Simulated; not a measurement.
**Molecular dynamics of Cu₁₁Se₈**

input.yaml

```yaml
accuracy: low
crystal:
  lattice:
    - [6.66, 0.0, 0.0]
    - [0.0, 6.66, 0.0]
    - [0.0, 0.0, 8.204]
  atoms:
    - { symbol: Cu, position: [0.0, 0.0, 0.0] }
    - { symbol: Cu, position: [0.5, 0.5, 0.0] }
    - { symbol: Cu, position: [0.353, 0.853, 0.125] }
    - { symbol: Cu, position: [0.853, 0.647, 0.375] }
    - { symbol: Cu, position: [0.147, 0.353, 0.375] }
    - { symbol: Se, position: [0.199, 0.699, 0.338] }
    - { symbol: Se, position: [0.699, 0.801, 0.162] }
    - { symbol: Se, position: [0.801, 0.301, 0.338] }
    - { symbol: Se, position: [0.301, 0.199, 0.162] }
    - { symbol: Cu, position: [0.0, 0.0, 0.5] }
    - { symbol: Cu, position: [0.5, 0.5, 0.5] }
    - { symbol: Cu, position: [0.353, 0.853, 0.625] }
    - { symbol: Cu, position: [0.853, 0.647, 0.875] }
    - { symbol: Cu, position: [0.647, 0.147, 0.625] }
    - { symbol: Cu, position: [0.147, 0.353, 0.875] }
    - { symbol: Se, position: [0.199, 0.699, 0.838] }
    - { symbol: Se, position: [0.699, 0.801, 0.662] }
    - { symbol: Se, position: [0.801, 0.301, 0.838] }
    - { symbol: Se, position: [0.301, 0.199, 0.662] }
basis:
  ecutwfc: 500.0
kpoints:
  mp_grid: { grid: [2, 2, 1] }
hamiltonian:
  xc: r2scan
scf:
  occupations: { method: fermi_dirac, width: 0.05 }
  lower_state_search: "off"
md:
  timestep: 4.5
  n_steps: 100
  ensemble: nvt_nose_hoover
  temperature: 1500.0
  initial_velocities: maxwell_boltzmann
  seed: 695601
  nose_hoover: { tau: 200.0, chain_length: 3 }
```

Launched with:

```bash
$ dft run input.yaml --threads 4 --pin off --max-ram 10240MiB --backend cpu --events-out ev --progress --plain --runs-dir out
```

It starts from an unrelaxed structure (largest force component 1.80 eV/Å).

Output, in part (one step line in 4):

```
md step     0: t =     0.00 fs  T =  1500.0 K  F+E_penalty+E_count = -116767.63986077 eV  E_kin = 3.490020 eV  conserved = -116764.14984080 eV  (15 SCF iters)
md step     4: t =    18.00 fs  T =  1373.9 K  F+E_penalty+E_count = -116767.34250307 eV  E_kin = 3.196631 eV  conserved = -116764.14678600 eV  (14 SCF iters)
md step     8: t =    36.00 fs  T =  1599.6 K  F+E_penalty+E_count = -116767.86914801 eV  E_kin = 3.721675 eV  conserved = -116764.15275425 eV  (7 SCF iters)
md step    12: t =    54.00 fs  T =  1687.3 K  F+E_penalty+E_count = -116768.07624654 eV  E_kin = 3.925839 eV  conserved = -116764.15706802 eV  (8 SCF iters)
md step    16: t =    72.00 fs  T =  1409.9 K  F+E_penalty+E_count = -116767.42797694 eV  E_kin = 3.280281 eV  conserved = -116764.14976437 eV  (7 SCF iters)
md step    20: t =    90.00 fs  T =  1380.1 K  F+E_penalty+E_count = -116767.36519730 eV  E_kin = 3.211022 eV  conserved = -116764.15410588 eV  (14 SCF iters)
md step    24: t =   108.00 fs  T =  1381.3 K  F+E_penalty+E_count = -116767.36074498 eV  E_kin = 3.213891 eV  conserved = -116764.14897467 eV  (7 SCF iters)
md step    28: t =   126.00 fs  T =  1493.7 K  F+E_penalty+E_count = -116767.62315641 eV  E_kin = 3.475339 eV  conserved = -116764.15622834 eV  (6 SCF iters)
md step    32: t =   144.00 fs  T =  1216.6 K  F+E_penalty+E_count = -116766.96516527 eV  E_kin = 2.830631 eV  conserved = -116764.15093579 eV  (7 SCF iters)
md step    36: t =   162.00 fs  T =   986.1 K  F+E_penalty+E_count = -116766.41056722 eV  E_kin = 2.294368 eV  conserved = -116764.14671388 eV  (6 SCF iters)
md step    40: t =   180.00 fs  T =  1146.8 K  F+E_penalty+E_count = -116766.76199693 eV  E_kin = 2.668296 eV  conserved = -116764.15320889 eV  (13 SCF iters)
md step    44: t =   198.00 fs  T =  1185.7 K  F+E_penalty+E_count = -116766.80142295 eV  E_kin = 2.758653 eV  conserved = -116764.14932234 eV  (7 SCF iters)
md step    48: t =   216.00 fs  T =  1193.8 K  F+E_penalty+E_count = -116766.75990464 eV  E_kin = 2.777675 eV  conserved = -116764.15171019 eV  (7 SCF iters)
md step    52: t =   234.00 fs  T =  1124.0 K  F+E_penalty+E_count = -116766.51701594 eV  E_kin = 2.615193 eV  conserved = -116764.14928591 eV  (7 SCF iters)
md step    56: t =   252.00 fs  T =  1136.8 K  F+E_penalty+E_count = -116766.44955165 eV  E_kin = 2.645030 eV  conserved = -116764.14766964 eV  (6 SCF iters)
md step    60: t =   270.00 fs  T =  1300.0 K  F+E_penalty+E_count = -116766.70566910 eV  E_kin = 3.024629 eV  conserved = -116764.15142207 eV  (14 SCF iters)
md step    64: t =   288.00 fs  T =  1327.9 K  F+E_penalty+E_count = -116766.60711508 eV  E_kin = 3.089629 eV  conserved = -116764.14784237 eV  (6 SCF iters)
md step    68: t =   306.00 fs  T =  1378.7 K  F+E_penalty+E_count = -116766.54690225 eV  E_kin = 3.207871 eV  conserved = -116764.14800660 eV  (7 SCF iters)
md step    72: t =   324.00 fs  T =  1482.4 K  F+E_penalty+E_count = -116766.58698781 eV  E_kin = 3.449092 eV  conserved = -116764.14886736 eV  (7 SCF iters)
md step    76: t =   342.00 fs  T =  1512.1 K  F+E_penalty+E_count = -116766.44187175 eV  E_kin = 3.518160 eV  conserved = -116764.14549029 eV  (6 SCF iters)
md step    80: t =   360.00 fs  T =  1632.4 K  F+E_penalty+E_count = -116766.51634036 eV  E_kin = 3.797975 eV  conserved = -116764.14862613 eV  (13 SCF iters)
md step    84: t =   378.00 fs  T =  1623.4 K  F+E_penalty+E_count = -116766.29771045 eV  E_kin = 3.777179 eV  conserved = -116764.14716668 eV  (6 SCF iters)
md step    88: t =   396.00 fs  T =  1471.8 K  F+E_penalty+E_count = -116765.78204866 eV  E_kin = 3.424416 eV  conserved = -116764.14409438 eV  (6 SCF iters)
md step    92: t =   414.00 fs  T =  1471.8 K  F+E_penalty+E_count = -116765.65469326 eV  E_kin = 3.424366 eV  conserved = -116764.14645754 eV  (6 SCF iters)
md step    96: t =   432.00 fs  T =  1469.6 K  F+E_penalty+E_count = -116765.53443530 eV  E_kin = 3.419398 eV  conserved = -116764.14468088 eV  (6 SCF iters)
md step   100: t =   450.00 fs  T =  1525.6 K  F+E_penalty+E_count = -116765.56760284 eV  E_kin = 3.549591 eV  conserved = -116764.14331659 eV  (13 SCF iters)
```

All steps were run. The conserved energy stayed within 0.51 meV per atom of its start (net change 0.34 meV per atom), so the integration is sound. A run of 0.45 ps of so small a system gives no equilibrium averages. Limits of this set-up: coarse k mesh, odd electron count without spin, low accuracy level.

Mean squared displacements from the first frame to the last, about the centre of mass: Cu 2.07 Å², Se 0.80 Å².

Last frame:

```xyz
19
Lattice="6.6600 0.0000 0.0000 0.0000 6.6600 0.0000 0.0000 0.0000 8.2040" Properties=species:S:1:pos:R:3
Cu -0.167 -0.265 -0.090
Cu 1.153 3.414 0.459
Cu 2.750 5.991 2.107
Cu 6.088 4.177 1.607
Cu 0.864 2.274 2.886
Se 1.250 4.439 2.910
Se 4.412 4.882 0.056
Se 5.275 2.125 3.433
Se 1.461 0.950 0.907
Cu 0.270 -0.743 4.744
Cu 3.825 3.109 4.973
Cu 2.847 7.419 7.356
Cu 5.773 4.221 6.392
Cu 5.684 0.922 5.516
Cu 0.698 2.539 6.294
Se 1.492 4.678 6.723
Se 4.673 5.732 4.065
Se 5.280 1.716 7.883
Se 2.158 1.524 5.029
```

Run time: 23 min on 4 threads of Arm Neoverse V1, on a shared host, peak memory 2.3 GiB.
